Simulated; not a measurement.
# MgCd: the cost of one run

Program: an electronic-structure code. Level of theory: DFT PBEsol, scalar-relativistic, plane waves, PAW. These are calculated values, not measurements.

### 1 Starting point

Symmetry: Fm-3m, No. 225, cubic system. Conventional cell: a = 5.936 Å, b = 5.936 Å, c = 5.936 Å, α = 90.00°, β = 90.00°, γ = 90.00°. Mg (site symmetry m-3m) has 6 Cd at 2.97 Å as nearest neighbours. Cd (site symmetry m-3m) is surrounded by 6 Mg at 2.97 Å.

As a file:

```cif
data_structure
_symmetry_space_group_name_H-M 'Fm-3m'
_symmetry_Int_Tables_number 225
_cell_length_a 5.9358
_cell_length_b 5.9358
_cell_length_c 5.9358
_cell_angle_alpha 90.000
_cell_angle_beta 90.000
_cell_angle_gamma 90.000
_cell_volume 209.14
loop_
_atom_site_label
_atom_site_type_symbol
_atom_site_symmetry_multiplicity
_atom_site_Wyckoff_symbol
_atom_site_fract_x
_atom_site_fract_y
_atom_site_fract_z
_atom_site_occupancy
Mg1 Mg 4 b 0.50000 0.00000 0.00000 1
Cd1 Cd 4 a 0.00000 0.00000 0.00000 1
```

Source of the structure: the Materials Project (structure only).

### 2 Probe: one point at the start

Input file input.yaml:

```yaml
crystal:
  lattice:
    - [0.0, 2.967908, 2.967908]
    - [2.967908, 0.0, 2.967908]
    - [2.967908, 2.967908, 0.0]
  atoms:
    - { symbol: Mg, position: [0.5, 0.5, 0.5] }
    - { symbol: Cd, position: [0.0, 0.0, 0.0] }
basis:
  ecutwfc: 420
kpoints:
  mp_grid: { grid: [6, 6, 6] }
hamiltonian:
  xc: pbesol
scf:
  occupations: { method: gaussian, width: 0.1 }
output:
  forces: true
  stress: true
  eigenvalues: true
```

Launch:

```console
dft run input.yaml --threads 1 --pin off --max-ram 1228MiB --backend cpu --events-out ev --progress --plain --runs-dir out
```

Q: Estimate wall time and peak memory on 1 thread of Arm Neoverse N1, shared host.

About 1.9 s, with a peak of 0.28 GiB.
